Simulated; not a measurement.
# SiGe2: the cost of one run

Method: DFT PBE+D3(BJ), scalar-relativistic, plane waves, PAW.

7 further runs of the same task are left out: 7 set aside as unsound or not needed.

### Step 1. The starting structure

It takes space group P-3m1 (No. 164, trigonal). The conventional cell has a = 4.023 Å, b = 4.023 Å, c = 28.000 Å, α = 90.00°, β = 90.00°, γ = 120.00°. Around Ge (site symmetry 3m) lie 3 Ge at 2.42 Å.

Coordinates:

```xyz
2
Lattice="4.0227 0.0000 0.0000 -2.0113 3.4838 0.0000 0.0000 0.0000 28.0000" Properties=species:S:1:pos:R:3 pbc="T T T"
Ge    0.0000    2.3225   14.3421
Ge    2.0113    1.1613   13.6579
```

This sheet was relaxed beforehand with the same method; its gap on the mesh is none (metal).

### Step 2. Setting up the map

Atoms count from 1 in the order of the input.

Si is moved over the surface cell at a fixed height above a rigid substrate; the origin of the map has the adsorbate above Ge1; the height is held at 2.80 Å.

- position of Si3 along the first surface vector, from above Ge1: 9 values from 0.000 to 0.889, periodic
- position of Si3 along the second surface vector, from above Ge1: 9 values from 0.000 to 0.889, periodic

Nothing else is relaxed. Points are written as (first, second).

The two vectors of the plane (Å): (4.023, 0.000, 0.000); (-2.011, 3.484, 0.000).

### Step 3. Point (0/9, 0/9) of the map's two axes

A dipole layer in the vacuum cancels the field that periodic copies would set up if the slab's two faces differ.

input.yaml

```yaml
crystal:
  lattice:
    - [4.0226895335, 0.0, 0.0]
    - [-2.0113447668, 3.4837513276, 0.0]
    - [0.0, 0.0, 17.7842610211]
  atoms:
    - { symbol: Ge, position: [0.3333333333, 0.6666666667, 0.2633936274] }
    - { symbol: Ge, position: [0.6666666667, 0.3333333333, 0.2249179764] }
    - { symbol: Si, position: [0.3333333333, 0.6666666667, 0.4208362109], spin: 2.0 }
basis:
  ecutwfc: 420
kpoints:
  mp_grid: { grid: [9, 9, 1] }
hamiltonian:
  xc: pbe
  pseudopotentials: { kind: paw, paw: { folder: soft_1 } }
  dispersion: d3bj
scf:
  occupations: { method: gaussian, width: 0.1 }
output:
  forces: true
  eigenvalues: true
  populations: true
magnetization:
  spin_polarized: true
efield:
  axis: 3
  dipole_correction: true
  ramp_width: 0.04
```

Command:

```bash
> dft run input.yaml --threads 1 --pin off --max-ram 3072MiB --backend cpu --events-out ev --progress --plain --runs-dir out
```

What time and memory should one allow on 1 thread of AMD EPYC 9R45 (Zen 5), shared host?

About 12 s, with a peak of 0.46 GiB.
